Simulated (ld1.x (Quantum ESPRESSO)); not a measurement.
# A PAW potential for Er, from input to tests

Do these settings give a usable potential? It is generated, then checked for transferability, scattering, ghosts and hardness.

Method: ld1.x (Quantum ESPRESSO) 7.5, LDA (PW92), scalar-relativistic.

**1. The atom and the settings**

The settings as typed:

```json
{
 "element": "erbium (Er, Z = 68)",
 "type": "PAW",
 "frozen core": "[Kr]",
 "valence charge": "32",
 "reference configuration": "4d10 4f12 5s2 5p6 5d0 6s2 6p0",
 "partial waves": "5s (bound): rcut 1.70, rcutus 1.80 bohr; 6s (bound): rcut 1.70, rcutus 1.80 bohr; 5p (bound): rcut 2.00, rcutus 2.50 bohr; 6p (bound, empty): rcut 2.00, rcutus 2.50 bohr; 4d (bound): rcut 0.85, rcutus 1.05 bohr; 5d (bound, empty): rcut 0.85, rcutus 1.05 bohr; 4f (bound): rcut 0.85, rcutus 1.15 bohr; 4f channel at 3 Ry: rcut 0.85, rcutus 1.15 bohr",
 "local potential": "all-electron potential smoothed inside 1.65 bohr (lloc = -1)",
 "core correction": "not asked for",
 "augmentation charge": "PSQ, radius 0.85 bohr"
}
```

An earlier all-electron run gives the scale for the radii.

All-electron outer shells of the reference configuration (LDA (PW92), scalar-relativistic, ld1.x):

```csv
shell,level (eV),outermost node (bohr),outermost maximum (bohr)
4s,-424.98,0.27,0.47
4p,-313.93,0.27,0.49
4d,-165.20,0.25,0.51
5s,-52.02,0.60,1.11
5p,-26.53,0.65,1.28
6s,-3.99,1.52,3.30
4f,-3.36,–,0.51
6p,-1.18,1.87,4.74
5d,-1.08,0.73,2.13
```

**2. Generation**

File Er.in:

```
 &input
   title='Er', zed=68., rel=1, dft='PW', iswitch=3,
   config='[Xe] 4f12 5d0 6s2 6p0',
   nld=4, rlderiv=2.70, eminld=-14.0, emaxld=5.0, deld=0.04
 /
 &inputp
   pseudotype=3, lpaw=.true., tm=.true., lloc=-1, rcloc=1.65,
   nlcc=.false.,
   which_augfun='PSQ', rmatch_augfun=0.85,
   file_pseudopw='Er.UPF', file_wfcaegen='ae.wfc', file_wfcncgen='nc.wfc', file_beta='beta', file_chi='chi', file_wfcusgen='us.wfc'
 /
8
5S  1  0   2.00   0.00  1.70  1.80  0.0
6S  2  0   2.00   0.00  1.70  1.80  0.0
5P  2  1   6.00   0.00  2.00  2.50  0.0
6P  3  1   0.00   0.00  2.00  2.50  0.0
4D  3  2  10.00   0.00  0.85  1.05  0.0
5D  4  2   0.00   0.00  0.85  1.05  0.0
4F  4  3  12.00   0.00  0.85  1.15  0.0
4F  4  3   0.00   3.00  0.85  1.15  0.0
 &test
   configts(1)='4d10 4f12 5s2 5p6 5d0 6s2 6p0'
 /
```

Launch:

```
$ ld1.x < Er.in > Er.out
```

Output in Er.out (without the banner and most projector matrices):

```text
     Program LD1 v.7.5
     --------------------------- All-electron run ----------------------------

     Er
     scalar relativistic calculation

     atomic number is 68.00
     dft =PW   lsd =0 sic =0 latt =0  beta=0.20 tr2=1.0E-14
     Exchange-correlation= PW
                           (   1   4   0   0   0   0   0)
     mesh =1267 r(mesh) = 100.03222 a.u. xmin = -7.00 dx = 0.01250
     1 Ry =  13.60569312 eV, c = 137.03599908

     n l     nl                  e(Ry)          e(Ha)          e(eV)
     1 0     1S 1( 2.00)     -4213.3430     -2106.6715    -57325.4523
     2 0     2S 1( 2.00)      -707.9059      -353.9529     -9631.5498
     2 1     2P 1( 6.00)      -626.3537      -313.1768     -8521.9759
     3 0     3S 1( 2.00)      -158.5735       -79.2868     -2157.5024
     3 1     3P 1( 6.00)      -133.7693       -66.8847     -1820.0246
     4 0     4S 1( 2.00)       -31.2352       -15.6176      -424.9764
     4 1     4P 1( 6.00)       -23.0735       -11.5367      -313.9309
     3 2     3D 1(10.00)      -102.6669       -51.3335     -1396.8545
     5 0     5S 1( 2.00)        -3.8237        -1.9118       -52.0237
     5 1     5P 1( 6.00)        -1.9498        -0.9749       -26.5290
     4 2     4D 1(10.00)       -12.1420        -6.0710      -165.2007
     4 3     4F 1(12.00)        -0.2467        -0.1234        -3.3571
     5 2     5D 1( 0.00)        -0.0793        -0.0396        -1.0783
     6 0     6S 1( 2.00)        -0.2929        -0.1465        -3.9857
     6 1     6P 1( 0.00)        -0.0869        -0.0434        -1.1821

     final scf error:  4.8E-16 reached in  33 iterations

     Etot =  -26156.218164 Ry,  -13078.109082 Ha, -355873.477592 eV

     Ekin =   28354.541356 Ry,   14177.270678 Ha,  385783.188329 eV
     Encl =  -64212.190631 Ry,  -32106.095316 Ha, -873651.360485 eV
     Eh   =   10240.155640 Ry,    5120.077820 Ha,  139324.415164 eV
     Exc  =    -538.724528 Ry,    -269.362264 Ha,   -7329.720600 eV

     normalization and overlap integrals

     s(1S/1S) =  1.000000  <r> =   0.0204  <r2> =    0.0006  r(max) =   0.0128
     s(2S/2S) =  1.000000  <r> =   0.0865  <r2> =    0.0088  r(max) =   0.0728
     s(2P/2P) =  1.000000  <r> =   0.0767  <r2> =    0.0072  r(max) =   0.0596
     s(3S/3S) =  1.000000  <r> =   0.2256  <r2> =    0.0581  r(max) =   0.2081
     s(3P/3P) =  1.000000  <r> =   0.2247  <r2> =    0.0585  r(max) =   0.2030
     s(4S/4S) =  1.000000  <r> =   0.5084  <r2> =    0.2919  r(max) =   0.4750
     s(4P/4P) =  1.000000  <r> =   0.5394  <r2> =    0.3312  r(max) =   0.4931
     s(3D/3D) =  1.000000  <r> =   0.2039  <r2> =    0.0488  r(max) =   0.1662
     s(5S/5S) =  1.000000  <r> =   1.2525  <r2> =    1.7697  r(max) =   1.1113
     s(5P/5P) =  1.000000  <r> =   1.4986  <r2> =    2.5675  r(max) =   1.2751
     s(4D/4D) =  1.000000  <r> =   0.5840  <r2> =    0.3963  r(max) =   0.5120
     s(4F/4F) =  1.000001  <r> =   0.8323  <r2> =    0.9759  r(max) =   0.5056
     s(5D/5D) =  1.000000  <r> =   3.5344  <r2> =   16.2915  r(max) =   2.1287
     s(6S/6S) =  1.000000  <r> =   3.9623  <r2> =   17.9335  r(max) =   3.2969
     s(6P/6P) =  1.000000  <r> =   5.7727  <r2> =   38.5593  r(max) =   4.7374

     ------------------------ End of All-electron run ------------------------

     --------------------- Generating PAW atomic setup --------------------

      Generating local potential from pseudized AE potential:
      Matching radius rcloc =   1.6500

      Local pseudo, rcloc= 1.658 Estimated cut-off energy=     9.09 Ry

      Computing core charge for PAW:

       r > 0.33 : true rho core
       r < 0.33 : rho core = a sin(br)/r    a= 170.42  b=   7.67

      Integrated core pseudo-charge :  16.49
      Wfc-us  5S rcutus= 1.787  Estimated cut-off energy=    16.66 Ry
      Wfc-us  6S rcutus= 1.787  Estimated cut-off energy=    31.94 Ry
      Wfc-us  5P rcutus= 2.473  Estimated cut-off energy=    13.99 Ry
      Wfc-us  6P rcutus= 2.473  Estimated cut-off energy=    26.06 Ry
      Wfc-us  4D rcutus= 1.057  Estimated cut-off energy=   110.79 Ry
      Wfc-us  5D rcutus= 1.057  Estimated cut-off energy=    89.03 Ry
      Wfc-us  4F rcutus= 1.139  Estimated cut-off energy=   121.84 Ry
      Wfc-us  4F rcutus= 1.139  Estimated cut-off energy=   198.97 Ry

     Required augmentation: PSQ   radius:    0.850000

     Q pseudized with Bessel functions
     Expected ecutrho=     769.3453 due to l1=  3   l2=  3

     Estimated PAW energy =-1544.884106 Ryd

     The PAW screened D coefficients
     9.78676     3.12978     0.00000     0.00000     0.00000     0.00000
     0.00000     0.00000
     3.12978     0.99598     0.00000     0.00000     0.00000     0.00000
     0.00000     0.00000
     0.00000     0.00000     0.21772     0.80329     0.00000     0.00000
     0.00000     0.00000
     0.00000     0.00000     0.80329     0.39963     0.00000     0.00000
     0.00000     0.00000
     0.00000     0.00000     0.00000     0.00000   -16.35953    -0.82476
     0.00000     0.00000
     0.00000     0.00000     0.00000     0.00000    -0.82476     0.00403
     0.00000     0.00000
     0.00000     0.00000     0.00000     0.00000     0.00000     0.00000
    -5.01397    -3.98180
     0.00000     0.00000     0.00000     0.00000     0.00000     0.00000
    -3.98180    -5.95935

     The PAW descreened D coefficients (US)
     1.27629     0.13153     0.00000     0.00000     0.00000     0.00000
     0.00000     0.00000
     0.13153    -0.06510     0.00000     0.00000     0.00000     0.00000
     0.00000     0.00000
     0.00000     0.00000     2.27400     0.02380     0.00000     0.00000
     0.00000     0.00000
     0.00000     0.00000     0.02380    -0.51236     0.00000     0.00000
     0.00000     0.00000
     0.00000     0.00000     0.00000     0.00000    -6.25095     0.95229
     0.00000     0.00000
     0.00000     0.00000     0.00000     0.00000     0.95229     0.27383
     0.00000     0.00000
     0.00000     0.00000     0.00000     0.00000     0.00000     0.00000
     3.03167     1.24246
     0.00000     0.00000     0.00000     0.00000     0.00000     0.00000
     1.24246    -3.01842

     ------------------- End of pseudopotential generation -------------------

     [... the all-electron block is printed once more ...]


     Computing logarithmic derivative in   2.71628
     Computing logarithmic derivative in   2.71628
     Computing the partial wave expansion
     R is outside the sphere for l=    0 j= 0.00
     R is outside the sphere for l=    0 j= 0.00
     R is outside the sphere for l=    1 j= 0.00
     R is outside the sphere for l=    1 j= 0.00
     R is outside the sphere for l=    2 j= 0.00
     R is outside the sphere for l=    2 j= 0.00
     R is outside the sphere for l=    3 j= 0.00
     R is outside the sphere for l=    3 j= 0.00

     ---------------------- Testing the pseudopotential ----------------------

     Er
     scalar relativistic calculation

     atomic number is 68.00   valence charge is 32.00
     dft = SLA  PW   NOGX NOGC   lsd =0 sic =0 latt =0  beta=0.20 tr2=1.0E-14
     mesh =1267 r(mesh) = 100.03222 xmin = -7.00 dx = 0.01250

     n l     nl             e AE (Ry)        e PS (Ry)    De AE-PS (Ry)
     3 2     4D   1(10.00)      -12.14203      -12.14222        0.00019
     4 3     4F   1(12.00)       -0.24675       -0.24692        0.00018
     1 0     5S   1( 2.00)       -3.82367       -3.82382        0.00014
     2 1     5P   1( 6.00)       -1.94984       -1.94997        0.00013
     4 2     5D   1( 0.00)       -0.07925       -0.07932        0.00006
     2 0     6S   1( 2.00)       -0.29294       -0.29299        0.00005
     3 1     6P   1( 0.00)       -0.08688       -0.08692        0.00004

     eps = 6.7E-15  iter = 12

     Etot =  -26156.218164 Ry,  -13078.109082 Ha, -355873.477592 eV
     Etotps = -1544.884108 Ry,    -772.442054 Ha,  -21019.219085 eV

     Ekin =    1545.221859 Ry,     772.610929 Ha,   21023.814414 eV
     Encl =   -3533.543703 Ry,   -1766.771852 Ha,  -48076.311261 eV
     Ehrt =     982.161996 Ry,     491.080998 Ha,   13362.994719 eV
     Ecxc =    -538.724260 Ry,    -269.362130 Ha,   -7329.716956 eV

     ---------------------- End of pseudopotential test ----------------------
```

It took 3.3 s on 1 thread of Neoverse-V2, shared host. This counts the later configuration tests of the new file too.

Partial waves on a coarse radial grid (AE all-electron, PS pseudo):

```csv
r (bohr),6p AE,6p PS,6s AE,6s PS
0.125,0.0498,0.0149,-0.0651,-0.1160
0.250,0.0066,0.0573,-0.0060,-0.2213
0.375,-0.0930,0.1207,0.1494,-0.3067
0.500,-0.0820,0.1952,0.0992,-0.3656
0.625,-0.0082,0.2696,-0.0425,-0.3947
0.750,0.0722,0.3330,-0.1679,-0.3940
0.875,0.1330,0.3765,-0.2383,-0.3664
1.000,0.1677,0.3944,-0.2529,-0.3169
1.125,0.1786,0.3851,-0.2242,-0.2513
1.250,0.1704,0.3506,-0.1666,-0.1752
1.375,0.1485,0.2965,-0.0924,-0.0938
1.500,0.1171,0.2296,-0.0110,-0.0106
1.625,0.0797,0.1575,0.0713,0.0715
1.750,0.0391,0.0869,0.1502,0.1502
1.875,-0.0028,0.0223,0.2232,0.2232
2.000,-0.0447,-0.0342,0.2890,0.2890
2.125,-0.0856,-0.0825,0.3467,0.3467
2.250,-0.1249,-0.1244,0.3965,0.3965
2.375,-0.1621,-0.1621,0.4386,0.4386
2.500,-0.1970,-0.1970,0.4734,0.4734
2.625,-0.2294,-0.2294,0.5014,0.5014
2.750,-0.2594,-0.2594,0.5233,0.5233
2.875,-0.2868,-0.2868,0.5398,0.5398
3.000,-0.3119,-0.3119,0.5513,0.5513
3.125,-0.3345,-0.3345,0.5585,0.5585
3.250,-0.3548,-0.3548,0.5618,0.5618
```

(Continued in part 2 of 2.)
